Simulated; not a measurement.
# Sn4Ir: from a guess to a relaxed structure

Where does this trial cell of Sn4Ir go when cell and atoms are let free?

Method: DFT PBE, scalar-relativistic, plane waves, PAW.

### 1 The system as given

It takes space group R-3m (No. 166, trigonal). The conventional cell has a = 6.821 Å, b = 6.821 Å, c = 11.024 Å, α = 90.00°, β = 90.00°, γ = 120.00°. Around Sn (site symmetry 2/m) lie 2 Sn at 2.69 Å. Sn (site symmetry -3m) is surrounded by 6 Sn at 2.69 Å. Ir (site symmetry -3m) is surrounded by 6 Sn at 3.41 Å.

As a file:

```cif
data_structure
_symmetry_space_group_name_H-M 'P 1'
_symmetry_Int_Tables_number 1
_cell_length_a 5.3863
_cell_length_b 5.3863
_cell_length_c 5.3863
_cell_angle_alpha 78.569
_cell_angle_beta 78.569
_cell_angle_gamma 78.569
_cell_volume 148.06
loop_
_atom_site_label
_atom_site_type_symbol
_atom_site_fract_x
_atom_site_fract_y
_atom_site_fract_z
_atom_site_occupancy
Sn1 Sn 0.00000 0.00000 0.50000 1
Sn2 Sn 0.50000 0.00000 0.00000 1
Sn3 Sn 0.00000 0.50000 0.00000 1
Sn4 Sn 0.00000 0.00000 0.00000 1
Ir1 Ir 0.50000 0.50000 0.50000 1
```

A structure generator made this guess: random cell by space group and Wyckoff sites (R-3m, No. 166). The dimensions are guesses.

### 2 Probe: one point on a coarse mesh

Input file input.yaml:

```yaml
crystal:
  lattice:
    - [3.41045813, 1.96902892, 3.67478546]
    - [-3.41045813, 1.96902892, 3.67478546]
    - [0.0, -3.93805784, 3.67478546]
  atoms:
    - { symbol: Sn, position: [0.0, 0.0, 0.5] }
    - { symbol: Sn, position: [0.5, 0.0, 0.0] }
    - { symbol: Sn, position: [0.0, 0.5, 0.0] }
    - { symbol: Sn, position: [0.0, 0.0, 0.0] }
    - { symbol: Ir, position: [0.5, 0.5, 0.5] }
basis:
  ecutwfc: 420
kpoints:
  mp_grid: { grid: [3, 3, 3] }
hamiltonian:
  xc: pbe
scf:
  occupations: { method: gaussian, width: 0.1 }
  lower_state_search: "off"
output:
  forces: true
  stress: true
  eigenvalues: true
```

Started as:

```bash
$ dft run input.yaml --threads 1 --pin off --max-ram 2560MiB --backend cpu --events-out ev --progress --plain --runs-dir out
```

Standard output (excerpt; [...] marks lines left out):

```text
Warning: RAYON_NUM_THREADS=1 ignored (pool sized by the plan → 1); use --threads N
[...]
Pseudopotentials: kind: paw
Pseudopotential: Sn, paw, valence charge 14, recommended cutoff 420 eV (normal), Sn.paw
Pseudopotential: Ir, paw, valence charge 17, recommended cutoff 420 eV (normal), Ir.paw
Functional definition: PBE
[...]
Crystal: 5 atoms, lattice volume = 148.064 Å³
Basis set: ecut = 420 eV, 2881 PW (Γ), exchange–correlation on 80×80×80 points (8 copies of the dense FFT grid, shifted against one another)
Bands: 44, of which v1, the nominal top of the filled ones, is band 37 counted from 1 (36 counted from 0)
Symmetry: 12 space group operations
Space group: R-3m (ITA 166), of the structure as read, at distance tolerance 5.3e-5 Å
[...]
SCF converged after 8 iterations
Free energy (F): -36024.837498 eV
[...]
E sigma→0 (E₀):  -36024.817804 eV
Entropy (-TS):   -0.039388 eV (-7.878 meV/atom)
Fermi energy:    9.424453 eV
[...]
--- Forces (eV/Å), atoms counted from 1 ---
  atom   1  Sn     0.00000000    -0.00000000     0.00000000
  atom   2  Sn     0.00000000    -0.00000000    -0.00000000
  atom   3  Sn     0.00000000     0.00000000    -0.00000000
  atom   4  Sn     0.00000000     0.00000000    -0.00000000
  atom   5  Ir     0.00000000     0.00000000     0.00000000
[...]
--- Stress (GPa, compression-positive) ---
       -0.087470       0.000000       0.000000
        0.000000      -0.087470      -0.000000
        0.000000      -0.000000      12.185181
  P = ⅓ Tr σ = 4.0034 GPa (40.034 kbar)
--- Band table (eV; the first three rows and the last of 6) ---
[...]
```

Run time: 13 s. Hardware: 1 thread of Intel Xeon at 2.50GHz (Skylake/Cascade Lake), shared host; peak memory 0.42 GiB.

From the probe: pressure 4.0 GPa, largest force 0.00 eV/Å, gap on this mesh none (metal). A cheap, loose relaxation comes first.

(Part 1 of 3 ends here.)
